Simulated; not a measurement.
# BeZnSe2: what a guessed cell relaxes into, part 2 of 4

The task: take a trial cell of BeZnSe2 to zero force and stress.

DFT PBE, scalar-relativistic, plane waves, PAW. The steps go on from the part before.

**3. Coarse relaxation**

input.yaml reads:

```yaml
crystal:
  lattice:
    - [3.79586408, 0.0, 0.0]
    - [0.0, 3.79586408, 0.0]
    - [0.0, 0.0, 9.64684445]
  atoms:
    - { symbol: Be, position: [0.0, 0.0, 0.5] }
    - { symbol: Be, position: [0.5, 0.5, 0.5] }
    - { symbol: Zn, position: [0.5, 0.0, 0.23757] }
    - { symbol: Zn, position: [0.0, 0.5, 0.76243] }
    - { symbol: Se, position: [0.0, 0.0, 0.0] }
    - { symbol: Se, position: [0.5, 0.5, 0.0] }
    - { symbol: Se, position: [0.0, 0.5, 0.33914] }
    - { symbol: Se, position: [0.5, 0.0, 0.66086] }
basis:
  ecutwfc: 420
kpoints:
  mp_grid: { grid: [4, 4, 2] }
hamiltonian:
  xc: pbe
scf:
  occupations: { method: gaussian, width: 0.1 }
  lower_state_search: "off"
output:
  forces: true
  stress: true
  eigenvalues: true
relax:
  adjacent_minimum: "off"
  f_tol: 0.04
  max_steps: 70
  cell: { stress_tol: 0.4 }
```

On the command line:

```
> dft run input.yaml --threads 1 --pin off --max-ram 2560MiB --backend cpu --events-out ev --progress --plain --runs-dir out
```

Standard output:

```text
Warning: RAYON_NUM_THREADS=1 ignored (pool sized by the plan → 1); use --threads N
Engine: dft, x86_64-unknown-linux-gnu
[... 5 set-up lines as earlier in the session ...]
  parameter kappa = 0.804
  parameter beta = 0.06672455060314922
  exchange = pbe_x(kappa = kappa, mu = beta*pi^2/3)
  correlation = pbe_c(beta = beta)
Crystal: 8 atoms, lattice volume = 138.997 Å³
Basis set: ecut = 420 eV, 2713 PW (Γ), exchange–correlation on 54×54×144 points (8 copies of the dense FFT grid, shifted against one another)
Bands: 56, of which v1, the nominal top of the filled ones, is band 46 counted from 1 (45 counted from 0)
Symmetry: 16 space group operations
Space group: P4/nmm (ITA 129), of the structure as read, at distance tolerance 5.2e-5 Å
k-points: 12 of 32
Non-local potential: Be, projectors of the file, l = 0: 2, l = 1: 2, l = 2: 1
Non-local potential: Zn, projectors of the file, l = 0: 2, l = 1: 2, l = 2: 3, l = 3: 1
Non-local potential: Se, projectors of the file, l = 0: 2, l = 1: 2, l = 2: 3, l = 3: 1
PAW form: soft (Blöchl's): semilocal exchange-correlation on the pseudo side does not see the compensation charge
PAW one-centre angular grid: Be, 110 points (default); XC on 64 Gauss nodes
PAW one-centre angular grid: Zn, 590 points (default); XC on 64 Gauss nodes
PAW one-centre angular grid: Se, 590 points (default); XC on 64 Gauss nodes
Initial density: superposition of atomic densities (neutral atoms: chi_scale 0, normalization atom), corrected by the library's trained network
Initial wavefunctions: pseudopotential atomic-orbital guess
Functional: x = pbe(κ = 0.804, μ = 0.2195149727645171), c = pbe(β = 0.06672455060314922)
SCF iter   1: F=—  HF=-28699.170206 eV  |F-HF|=—  |Δ(HF+E_count)|=         —  Δρ=4.37e-3  dr2=9.46e-2  ethr=1.77e-3  ⟨swp⟩=7.0  Hψ=2711  notcnv=0  defer=2
preconditioner: auto → Kerker (q_TF=auto, 2.547 Å⁻¹)  [metal: Δε(μ)=0.065 eV  Ē_g=9.692 eV  σ=0.100 eV  W_gap=0.36  n_scr=38 (ndim 8)  ℏωp=22.7 eV  f_vac=0.000  D(μ)=2.59/eV (n_scr^D=16)]
SCF iter   2: F=—  HF=-28699.159021 eV  |F-HF|=—  |Δ(HF+E_count)|=   1.12e-2  Δρ=2.98e-3  dr2=7.01e-2  ethr=1.03e-4  ⟨swp⟩=1.0  Hψ=780  notcnv=0  defer=2
SCF iter   3: F=—  HF=-28699.146543 eV  |F-HF|=—  |Δ(HF+E_count)|=   1.25e-2  Δρ=1.29e-3  dr2=1.25e-2  ethr=7.62e-5  ⟨swp⟩=2.0  Hψ=679  notcnv=0  defer=2
SCF iter   4: F=—  HF=-28699.144877 eV  |F-HF|=—  |Δ(HF+E_count)|=   1.67e-3  Δρ=1.31e-3  dr2=2.56e-3  ethr=1.35e-5  ⟨swp⟩=2.0  Hψ=895  notcnv=0  defer=2
SCF iter   5: F=—  HF=-28699.144204 eV  |F-HF|=—  |Δ(HF+E_count)|=   6.73e-4  Δρ=4.05e-4  dr2=5.06e-4  ethr=2.78e-6  ⟨swp⟩=2.0  Hψ=1011  notcnv=0  defer=22
SCF iter   6: F=—  HF=-28699.144167 eV  |F-HF|=—  |Δ(HF+E_count)|=   3.75e-5  Δρ=1.94e-4  dr2=3.06e-4  ethr=5.50e-7  ⟨swp⟩=2.0  Hψ=1048  notcnv=0  defer=22
SCF iter   7: F=—  HF=-28699.144141 eV  |F-HF|=—  |Δ(HF+E_count)|=   2.55e-5  Δρ=7.53e-5  dr2=2.02e-5  ethr=3.32e-7  ⟨swp⟩=1.6  Hψ=648  notcnv=0  defer=22
SCF iter   8: F=—  HF=-28699.144107 eV  |F-HF|=—  |Δ(HF+E_count)|=   3.47e-5  Δρ=3.75e-5  dr2=1.82e-5  ethr=2.20e-8  ⟨swp⟩=2.0  Hψ=917  notcnv=0  defer=22
SCF iter   9: F=—  HF=-28699.144106 eV  |F-HF|=—  |Δ(HF+E_count)|=   1.15e-6  Δρ=9.67e-6  dr2=2.49e-7  ethr=1.98e-8  ⟨swp⟩=1.6  Hψ=649  notcnv=0  defer=22
SCF iter  10: F=-28699.144106 eV  HF=-28699.144106 eV  |F-HF|=2.20e-8  |Δ(HF+E_count)|=   9.10e-9  Δρ=4.48e-6  dr2=5.95e-8  ethr=1.09e-10  ⟨swp⟩=9.0  Hψ=2925  notcnv=0
SCF 1 converged in 10 iterations: F = -28699.144106 eV  dr2 = 5.95e-8
relax step   1: F+E_penalty+E_count = -28699.14410555 eV  Δ(F+E_penalty+E_count) = +0.000e0 eV  max|allowed force component| = 2.213e0 eV/Å  Δτ_max = 0.0000 Å  P = +2.800 GPa  Ω = 138.997 Å³  (10 SCF iters, dr2 threshold 1.00e-7 eV, accepted)
Crystal: 8 atoms, lattice volume = 144.533 Å³
Basis set: ecut = 420 eV, 2873 PW (Γ), exchange–correlation on 54×54×144 points (8 copies of the dense FFT grid, shifted against one another)
Initial density: handed on by an earlier stage of this run
Initial wavefunctions: those handed on with the density
iter 1 solved again at ethr=6.05e-4 eV; its pass at ethr=3.10e-3 eV (dr2=5.57e-1 eV) is discarded
SCF iter   1: F=—  HF=-28699.940584 eV  |F-HF|=—  |Δ(HF+E_count)|=         —  Δρ=9.88e-3  dr2=5.46e-1  ethr=6.05e-4  ⟨swp⟩=1.1  Hψ=3087  notcnv=0
preconditioner: auto → Resta (q_TF=auto, 2.530 Å⁻¹)  ε∞=6.3  [insulator: Δε(μ)=0.201 eV  Ē_g=9.680 eV  σ=0.100 eV  W_gap=0.63  n_scr=38 (ndim 8)  ℏωp=22.3 eV  f_vac=0.003  D(μ)=4.03/eV (n_scr^D=26)  ε∞_Penn≈6.3]
SCF iter   2: F=—  HF=-28699.888219 eV  |F-HF|=—  |Δ(HF+E_count)|=   5.24e-2  Δρ=4.73e-3  dr2=3.98e-2  ethr=5.93e-4  ⟨swp⟩=2.0  Hψ=790  notcnv=0
SCF iter   3: F=—  HF=-28699.882150 eV  |F-HF|=—  |Δ(HF+E_count)|=   6.07e-3  Δρ=1.66e-3  dr2=4.46e-3  ethr=4.33e-5  ⟨swp⟩=2.3  Hψ=1105  notcnv=0
SCF iter   4: F=—  HF=-28699.882245 eV  |F-HF|=—  |Δ(HF+E_count)|=   9.53e-5  Δρ=9.57e-4  dr2=1.14e-3  ethr=4.85e-6  ⟨swp⟩=2.0  Hψ=1202  notcnv=0
SCF iter   5: F=—  HF=-28699.881744 eV  |F-HF|=—  |Δ(HF+E_count)|=   5.01e-4  Δρ=3.71e-4  dr2=1.98e-4  ethr=1.24e-6  ⟨swp⟩=2.1  Hψ=1066  notcnv=0  defer=1
SCF iter   6: F=—  HF=-28699.881718 eV  |F-HF|=—  |Δ(HF+E_count)|=   2.62e-5  Δρ=1.11e-4  dr2=2.87e-5  ethr=2.15e-7  ⟨swp⟩=2.0  Hψ=1159  notcnv=0  defer=1
SCF iter   7: F=—  HF=-28699.881720 eV  |F-HF|=—  |Δ(HF+E_count)|=   2.13e-6  Δρ=5.51e-5  dr2=5.23e-6  ethr=3.11e-8  ⟨swp⟩=2.0  Hψ=1189  notcnv=0  defer=1
SCF iter   8: F=-28699.881724 eV  HF=-28699.881724 eV  |F-HF|=1.81e-7  |Δ(HF+E_count)|=   3.87e-6  Δρ=1.43e-5  dr2=3.04e-7  ethr=8.70e-10  ⟨swp⟩=6.3  Hψ=3252  notcnv=0
SCF 2 converged in 8 iterations: F = -28699.881724 eV  dr2 = 3.04e-7
relax step   2: F+E_penalty+E_count = -28699.88172403 eV  Δ(F+E_penalty+E_count) = -7.376e-1 eV  max|allowed force component| = 6.953e-1 eV/Å  Δτ_max = 0.1933 Å  P = +1.501 GPa  Ω = 144.533 Å³  energy of the carried Pulay correction = -1.112e-3 eV  (8 SCF iters, dr2 threshold 8.00e-7 eV, accepted)
Crystal: 8 atoms, lattice volume = 150.828 Å³
Basis set: ecut = 420 eV, 3001 PW (Γ), exchange–correlation on 54×54×144 points (8 copies of the dense FFT grid, shifted against one another)
iter 1 solved again at ethr=2.62e-3 eV; its pass at ethr=3.10e-3 eV (dr2=2.41e0 eV) is discarded
SCF iter   1: F=—  HF=-28700.172965 eV  |F-HF|=—  |Δ(HF+E_count)|=         —  Δρ=1.37e-2  dr2=2.40e0  ethr=2.62e-3  ⟨swp⟩=1.1  Hψ=3086  notcnv=0
preconditioner: auto → Kerker (q_TF=auto, 2.513 Å⁻¹)  [metal: Δε(μ)=0.058 eV  Ē_g=9.659 eV  σ=0.100 eV  W_gap=0.32  n_scr=46 (ndim 8)  ℏωp=21.8 eV  f_vac=0.008  D(μ)=4.84/eV (n_scr^D=38)]
SCF iter   2: F=—  HF=-28700.052636 eV  |F-HF|=—  |Δ(HF+E_count)|=   1.20e-1  Δρ=5.63e-3  dr2=2.19e-1  ethr=2.61e-3  ⟨swp⟩=2.1  Hψ=724  notcnv=0
SCF iter   3: F=—  HF=-28700.029010 eV  |F-HF|=—  |Δ(HF+E_count)|=   2.36e-2  Δρ=2.57e-3  dr2=9.71e-2  ethr=2.38e-4  ⟨swp⟩=2.0  Hψ=1156  notcnv=0  defer=21
SCF iter   4: F=—  HF=-28700.020606 eV  |F-HF|=—  |Δ(HF+E_count)|=   8.40e-3  Δρ=1.22e-3  dr2=2.33e-2  ethr=1.06e-4  ⟨swp⟩=1.3  Hψ=635  notcnv=0  defer=21
SCF iter   5: F=—  HF=-28700.018344 eV  |F-HF|=—  |Δ(HF+E_count)|=   2.26e-3  Δρ=8.30e-4  dr2=4.47e-3  ethr=2.53e-5  ⟨swp⟩=2.0  Hψ=721  notcnv=0  defer=21
SCF iter   6: F=—  HF=-28700.017963 eV  |F-HF|=—  |Δ(HF+E_count)|=   3.81e-4  Δρ=7.02e-4  dr2=9.89e-4  ethr=4.86e-6  ⟨swp⟩=2.0  Hψ=1110  notcnv=0  defer=21
SCF iter   7: F=—  HF=-28700.017656 eV  |F-HF|=—  |Δ(HF+E_count)|=   3.07e-4  Δρ=2.16e-4  dr2=2.57e-4  ethr=1.08e-6  ⟨swp⟩=2.0  Hψ=888  notcnv=0  defer=21
SCF iter   8: F=—  HF=-28700.017633 eV  |F-HF|=—  |Δ(HF+E_count)|=   2.30e-5  Δρ=8.45e-5  dr2=4.07e-5  ethr=2.79e-7  ⟨swp⟩=2.0  Hψ=1198  notcnv=0  defer=30
SCF iter   9: F=—  HF=-28700.017630 eV  |F-HF|=—  |Δ(HF+E_count)|=   2.87e-6  Δρ=3.30e-5  dr2=5.17e-6  ethr=4.42e-8  ⟨swp⟩=2.0  Hψ=1173  notcnv=0  defer=30
SCF iter  10: F=-28700.017629 eV  HF=-28700.017630 eV  |F-HF|=5.43e-7  |Δ(HF+E_count)|=   1.77e-7  Δρ=1.72e-5  dr2=5.09e-7  ethr=8.70e-10  ⟨swp⟩=8.3  Hψ=3613  notcnv=0
SCF 3 converged in 10 iterations: F = -28700.017629 eV  dr2 = 5.09e-7
relax step   3: F+E_penalty+E_count = -28700.01762936 eV  Δ(F+E_penalty+E_count) = -1.359e-1 eV  max|allowed force component| = 1.732e-1 eV/Å  Δτ_max = 0.1204 Å  P = +0.930 GPa  Ω = 150.828 Å³  energy of the carried Pulay correction = -2.325e-3 eV  (10 SCF iters, dr2 threshold 8.00e-7 eV, accepted)
[... from here on, the SCF cycles and remarks between the steps are left out ...]
relax step   4: F+E_penalty+E_count = -28700.09444506 eV  Δ(F+E_penalty+E_count) = -7.682e-2 eV  max|allowed force component| = 1.060e-1 eV/Å  Δτ_max = 0.1256 Å  P = -0.118 GPa  Ω = 157.611 Å³  energy of the carried Pulay correction = -3.575e-3 eV  (11 SCF iters, dr2 threshold 8.00e-7 eV, accepted)
relax step   5: F+E_penalty+E_count = -28700.16917882 eV  Δ(F+E_penalty+E_count) = -7.473e-2 eV  max|allowed force component| = 1.580e-1 eV/Å  Δτ_max = 0.1277 Å  P = +0.313 GPa  Ω = 163.101 Å³  energy of the carried Pulay correction = -4.545e-3 eV  (9 SCF iters, dr2 threshold 8.00e-7 eV, accepted)
relax step   6: F+E_penalty+E_count = -28700.21172772 eV  Δ(F+E_penalty+E_count) = -4.255e-2 eV  max|allowed force component| = 1.109e-1 eV/Å  Δτ_max = 0.0374 Å  P = -0.386 GPa  Ω = 168.860 Å³  energy of the carried Pulay correction = -5.527e-3 eV  (9 SCF iters, dr2 threshold 8.00e-7 eV, accepted)
relax step   7: F+E_penalty+E_count = -28700.22922292 eV  Δ(F+E_penalty+E_count) = -1.750e-2 eV  max|allowed force component| = 1.021e-1 eV/Å  Δτ_max = 0.0982 Å  P = +0.160 GPa  Ω = 171.189 Å³  energy of the carried Pulay correction = -5.913e-3 eV  (8 SCF iters, dr2 threshold 8.00e-7 eV, accepted)
relax step   8: F+E_penalty+E_count = -28700.23594143 eV  Δ(F+E_penalty+E_count) = -6.719e-3 eV  max|allowed force component| = 4.003e-2 eV/Å  Δτ_max = 0.0606 Å  P = -0.055 GPa  Ω = 168.962 Å³  energy of the carried Pulay correction = -5.544e-3 eV  (8 SCF iters, dr2 threshold 6.52e-7 eV, accepted)
relax step   9: F+E_penalty+E_count = -28700.23678866 eV  Δ(F+E_penalty+E_count) = -8.472e-4 eV  max|allowed force component| = 1.402e-3 eV/Å  Δτ_max = 0.0182 Å  P = +0.002 GPa  Ω = 169.569 Å³  energy of the carried Pulay correction = -5.645e-3 eV  (8 SCF iters, dr2 threshold 1.00e-7 eV, accepted)
relax step  10: F+E_penalty+E_count = -28700.27191165 eV  Δ(F+E_penalty+E_count) = -3.512e-2 eV  max|allowed force component| = 1.939e-3 eV/Å  Δτ_max = 0.0000 Å  P = +0.341 GPa  Ω = 169.569 Å³  stress off target by 8.63e-1 GPa  SCF on the basis re-selected at this cell (its energy is not comparable with the rows above)  (8 SCF iters)
relax step  11: F+E_penalty+E_count = -28700.29266126 eV  Δ(F+E_penalty+E_count) = -2.075e-2 eV  max|allowed force component| = 1.053e-2 eV/Å  Δτ_max = 0.0327 Å  P = -0.130 GPa  Ω = 175.147 Å³  energy of the carried Pulay correction = -8.634e-4 eV  (7 SCF iters, dr2 threshold 8.00e-7 eV, accepted)
relax step  12: F+E_penalty+E_count = -28700.29811912 eV  Δ(F+E_penalty+E_count) = -5.458e-3 eV  max|allowed force component| = 1.897e-2 eV/Å  Δτ_max = 0.0208 Å  P = +0.061 GPa  Ω = 177.305 Å³  energy of the carried Pulay correction = -1.227e-3 eV  (9 SCF iters, accepted)
Basis set: ecut = 420 eV, 3465 PW (Γ), exchange–correlation on 54×54×180 points (8 copies of the dense FFT grid, shifted against one another)
iter 1 solved again at ethr=3.85e-6 eV; its pass at ethr=3.10e-3 eV (dr2=3.54e-3 eV) is discarded
SCF iter   1: F=—  HF=-28700.281091 eV  |F-HF|=—  |Δ(HF+E_count)|=         —  Δρ=7.58e-4  dr2=3.42e-5  ethr=3.85e-6  ⟨swp⟩=2.0  Hψ=4021  notcnv=0
eigensolver tolerance schedule: the retry pair's looser diagonalisation over-reported the residual by 102.60 of it (diagonalisation noise at 0.15 of the residual, at the tolerance the schedule requests for it); recorded, not acted on — ethr = c·dr2/N_el stays at c = 1.0e-1
preconditioner: auto → LDOS  [insulator: Δε(μ)=0.121 eV  Ē_g=9.441 eV  σ=0.100 eV  W_gap=0.56  n_scr=48 (ndim 8)  ℏωp=20.1 eV  f_vac=0.046  D(μ)=2.17/eV (n_scr^D=4)  ε∞_Penn≈5.5  β→1.0]
SCF iter   2: F=—  HF=-28700.299250 eV  |F-HF|=—  |Δ(HF+E_count)|=   1.82e-2  Δρ=4.12e-5  dr2=1.06e-5  ethr=3.72e-8  ⟨swp⟩=2.6  Hψ=1019  notcnv=0
SCF iter   3: F=—  HF=-28700.299244 eV  |F-HF|=—  |Δ(HF+E_count)|=   6.01e-6  Δρ=2.29e-5  dr2=9.78e-7  ethr=1.15e-8  ⟨swp⟩=2.0  Hψ=963  notcnv=0
SCF iter   4: F=—  HF=-28700.299250 eV  |F-HF|=—  |Δ(HF+E_count)|=   5.33e-6  Δρ=8.41e-6  dr2=3.80e-7  ethr=1.06e-9  ⟨swp⟩=2.0  Hψ=1113  notcnv=0
SCF iter   5: F=—  HF=-28700.299250 eV  |F-HF|=—  |Δ(HF+E_count)|=   1.18e-7  Δρ=2.96e-6  dr2=1.81e-8  ethr=4.13e-10  ⟨swp⟩=2.0  Hψ=1119  notcnv=0
SCF iter   6: F=—  HF=-28700.299250 eV  |F-HF|=—  |Δ(HF+E_count)|=  3.93e-10  Δρ=2.37e-6  dr2=7.29e-9  ethr=5.57e-12  ⟨swp⟩=5.6  Hψ=2710  notcnv=0
SCF iter   7: F=-28700.299250 eV  HF=-28700.299250 eV  |F-HF|=3.09e-10  |Δ(HF+E_count)|=   3.08e-9  Δρ=3.55e-7  dr2=4.28e-10  ethr=5.57e-12  ⟨swp⟩=4.0  Hψ=1952  notcnv=0
SCF 13 converged in 7 iterations: F = -28700.299250 eV  dr2 = 4.28e-10
relax step  13: F+E_penalty+E_count = -28700.29924982 eV  Δ(F+E_penalty+E_count) = -1.131e-3 eV  max|allowed force component| = 1.881e-2 eV/Å  Δτ_max = 0.0000 Å  P = +0.058 GPa  Ω = 177.305 Å³  stress off target by 6.30e-2 GPa  SCF on the basis re-selected at this cell (its energy is not comparable with the rows above)  (7 SCF iters)
basis re-selected at this cell: Δ(F+E_penalty+E_count) = -1.131e-3 eV, ΔP = -0.004 GPa vs the last step (what re-selecting the basis moved, of the pressure what is left beyond the Pulay correction that the steps carried, after the strain that the cell walked since its last selection, with what the two solves' SCF thresholds leave and, on support functions, any second-order correction that the steps lacked; it is no measure of the basis error at this ecutwfc). The dense FFT grid was sized anew with the basis: this SCF ran on 27×27×90 points, the steps before it on 27×27×80, so part of this shift can come from that change (see relax.cell in the input reference). This SCF's stress stands 6.30e-2 GPa from its target on what of the cell is left free (relax.cell.stress_tol is 4.00e-1 GPa) and its largest allowed force component is 1.88e-2 eV/Å (relax.f_tol is 4.00e-2 eV/Å): within both
SCF converged after 7 iterations
Free energy (F): -28700.299250 eV
Harris-Foulkes:  -28700.299250 eV  (|F-HF|=3.09e-10)
Internal energy: -28700.288421 eV  (E = F + TS)
E sigma→0 (E₀):  -28700.293835 eV
Entropy (-TS):   -0.010829 eV (-1.354 meV/atom)
Fermi energy:    6.738374 eV
--- Per-component energies (eV) ---
  E_band       = -1630.048599
  E_kinetic    = 767.927577
  E_local      = -15398.239017  (includes V_loc(G=0)·N_el)
  E_nonlocal   = -1144.846345
  E_hartree    = 7298.523990
  E_xc         = -725.705404
  E_vxc        = -530.979986  (∫ρ·V_xc dr)
  E_paw        = -11419.331925  (= ΣΔE_a)
  E_vpaw       = 79.043483  (= ΣTr[D̂ρ^β])
  E_aug_tail   = -0.003063  (compensation charges beyond the density's cutoff)
  E_ewald      = -8078.614236
  E_smearing   = -0.010829  (= −TS)
  E_closure    = 0.000000  (closes the sum)
  Σ components = -28700.299250   (vs F -28700.299250, Δ=0.00e0)
--- Forces (eV/Å), atoms counted from 1 ---
  atom   1  Be     0.00000000     0.00000000    -0.00000000
  atom   2  Be    -0.00000000    -0.00000000     0.00000000
  atom   3  Zn    -0.00000000     0.00000000     0.01881044
  atom   4  Zn     0.00000000    -0.00000000    -0.01881044
  atom   5  Se    -0.00000000    -0.00000000    -0.00000000
  atom   6  Se     0.00000000     0.00000000    -0.00000000
  atom   7  Se    -0.00000000     0.00000000     0.00404806
  atom   8  Se     0.00000000    -0.00000000    -0.00404806
  max |Σ_I F_I| component: 2.78e-17 eV/Å
--- Stress (GPa, compression-positive) ---
        0.054813       0.000000      -0.000000
        0.000000       0.054813      -0.000000
       -0.000000      -0.000000       0.062965
  P = ⅓ Tr σ = 0.0575 GPa (0.575 kbar)
--- Band table (eV; the first three rows and the last of 12) ---
  k-point 0: bands = ["-41.8558", "-41.8373", "-41.8141", "-41.7923", "-41.7005", "-41.7005", "-41.6899", "-41.6899", "-41.6637", "-41.6407", "-41.4424", "-41.4423", "-41.4362", "-41.4359", "-41.4312", "-41.4312", "-41.4305", "-41.4305", "-41.4249", "-41.4247", "-9.1610", "-8.0644", "-6.8616", "-3.5633", "0.5336", "0.5621", "0.5621", "0.6015", "0.6474", "0.6652", "0.6817", "0.6817", "0.6989", "0.7443", "0.7450", "1.3320", "2.0764", "2.0764", "2.2845", "2.2845", "3.6862", "4.4715", "4.7725", "4.7725", "6.8322", "7.1907", "7.9531", "8.4630", "9.3655", "9.4931", "9.4931", "9.5682", "9.7576", "11.4605", "11.4605", "12.1103"]
  k-point 1: bands = ["-41.8558", "-41.8373", "-41.8141", "-41.7923", "-41.7005", "-41.7005", "-41.6899", "-41.6899", "-41.6637", "-41.6407", "-41.4424", "-41.4423", "-41.4362", "-41.4359", "-41.4312", "-41.4312", "-41.4305", "-41.4305", "-41.4249", "-41.4247", "-9.1610", "-8.0647", "-6.8611", "-3.5633", "0.4687", "0.5633", "0.5633", "0.6015", "0.6507", "0.6528", "0.6652", "0.6800", "0.6800", "0.7443", "0.7449", "1.6313", "2.0844", "2.0844", "2.2761", "2.2761", "3.0223", "4.7742", "4.7742", "5.5882", "6.1942", "6.8321", "7.9146", "8.4641", "9.4914", "9.4914", "9.5409", "9.5661", "10.8466", "11.3001", "11.3001", "11.6193"]
  k-point 2: bands = ["-41.8466", "-41.8337", "-41.8173", "-41.8017", "-41.6990", "-41.6989", "-41.6915", "-41.6915", "-41.6603", "-41.6440", "-41.4421", "-41.4421", "-41.4362", "-41.4360", "-41.4311", "-41.4310", "-41.4306", "-41.4306", "-41.4247", "-41.4246", "-8.6238", "-7.7607", "-6.8378", "-4.9190", "0.5104", "0.6003", "0.6080", "0.6129", "0.6391", "0.6757", "0.6817", "0.6965", "0.7266", "0.7266", "0.8079", "1.3482", "1.3489", "2.6527", "2.7193", "2.9515", "2.9988", "4.2515", "4.5911", "5.0563", "5.8094", "6.7095", "7.2688", "7.6305", "8.5210", "9.6244", "10.6933", "10.6965", "10.9310", "11.1468", "11.3462", "11.4901"]
  k-point 11: bands = ["-41.8263", "-41.8263", "-41.8249", "-41.8249", "-41.7016", "-41.7016", "-41.6890", "-41.6890", "-41.6500", "-41.6500", "-41.4414", "-41.4414", "-41.4363", "-41.4363", "-41.4313", "-41.4313", "-41.4305", "-41.4305", "-41.4244", "-41.4244", "-6.7546", "-6.7546", "-6.4018", "-6.4018", "-0.6215", "-0.6215", "0.3808", "0.3808", "0.6460", "0.6460", "0.6546", "0.6546", "0.6938", "0.6938", "0.7775", "0.7775", "0.8443", "0.8443", "2.3881", "2.3881", "2.6061", "2.6061", "4.2220", "4.2220", "6.2352", "6.2352", "9.2085", "9.2085", "9.5576", "9.5576", "9.7856", "9.7856", "10.8232", "10.8232", "11.3327", "11.3327"]
--- Relaxed structure (11 steps of the walk, 11 accepted, 2 SCFs on fresh bases) ---
  F+E_penalty+E_count = -28700.29924982 eV   max|allowed force component| = 1.881e-2 eV/Å   (the final SCF, on the basis selected at the relaxed cell)
  cell:  # Å, volume = 177.3046 Å³
    - [3.8116265673785628, -1.6406221586673504e-33, -2.888734657541581e-34]
    - [-1.6406221586673504e-33, 3.8116265673785628, 1.604892043190661e-33]
    - [-1.4514764977597462e-33, 4.078687638284189e-33, 12.203919521878476]
  atoms:
    - { symbol: Be, position: [-2.916083358957404e-32, -5.995359726347064e-35, 0.5] }
    - { symbol: Be, position: [0.5, 0.5, 0.5] }
    - { symbol: Zn, position: [0.5, 1.7946440437048845e-34, 0.19106618695977617] }
    - { symbol: Zn, position: [2.541378862558051e-32, 0.5, 0.8089338130402238] }
    - { symbol: Se, position: [3.1237510359051166e-32, -8.423232673380185e-36, 5.394686785822925e-19] }
    - { symbol: Se, position: [0.5, 0.5, 5.394686785822923e-19] }
    - { symbol: Se, position: [-2.712896000647264e-32, 0.5, 0.39344548346145664] }
    - { symbol: Se, position: [0.5, -7.105244502133624e-35, 0.6065545165385434] }
```

It took 1.9 min on 1 thread of Intel Xeon Platinum 8488C (Sapphire Rapids), shared host; peak memory 0.54 GiB.

Step by step:

| step | energy from step 1 (eV/cell) | largest force component (eV/Å) | pressure (GPa) | volume (Å³) |
| --- | --- | --- | --- | --- |
| 1 | 0.0000 | 2.2132 | 2.80 | 139.00 |
| 2 | -0.7376 | 0.6953 | 1.50 | 144.53 |
| 3 | -0.8735 | 0.1732 | 0.93 | 150.83 |
| 4 | -0.9503 | 0.1060 | -0.12 | 157.61 |
| 5 | -1.0251 | 0.1580 | 0.31 | 163.10 |
| 6 | -1.0676 | 0.1109 | -0.39 | 168.86 |
| 7 | -1.0851 | 0.1021 | 0.16 | 171.19 |
| 8 | -1.0918 | 0.0400 | -0.06 | 168.96 |
| 9 | -1.0927 | 0.0014 | 0.00 | 169.57 |
| 10 | -1.1278 | 0.0019 | 0.34 | 169.57 |
| 11 | -1.1486 | 0.0105 | -0.13 | 175.15 |
| 12 | -1.1540 | 0.0190 | 0.06 | 177.30 |
| 13 | -1.1551 | 0.0188 | 0.06 | 177.30 |

Step 1 is the start. Steps 10, 13 each repeat the geometry before them on a plane-wave basis chosen anew, so the energy can jump there without any move.

|  | before | after | change |
| --- | --- | --- | --- |
| a (Å) | 3.796 | 3.812 | +0.4 % |
| b (Å) | 3.796 | 3.812 | +0.4 % |
| c (Å) | 9.647 | 12.204 | +26.5 % |
| volume (Å³/atom) | 17.37 | 22.16 | +27.6 % |
| shortest distance (Å) | 2.452 | 2.307 | -5.9 % |
| space group (0.01 Å) | P4/nmm | P4/nmm | same |

The end holds layers, chains or molecules that no bond joins, and this functional has no dispersion term, so the space between them comes out too large.

Forces and stress were held to the start's 16 operations: a distortion of lower symmetry was not tested.

(Continued in part 3 of 4.)
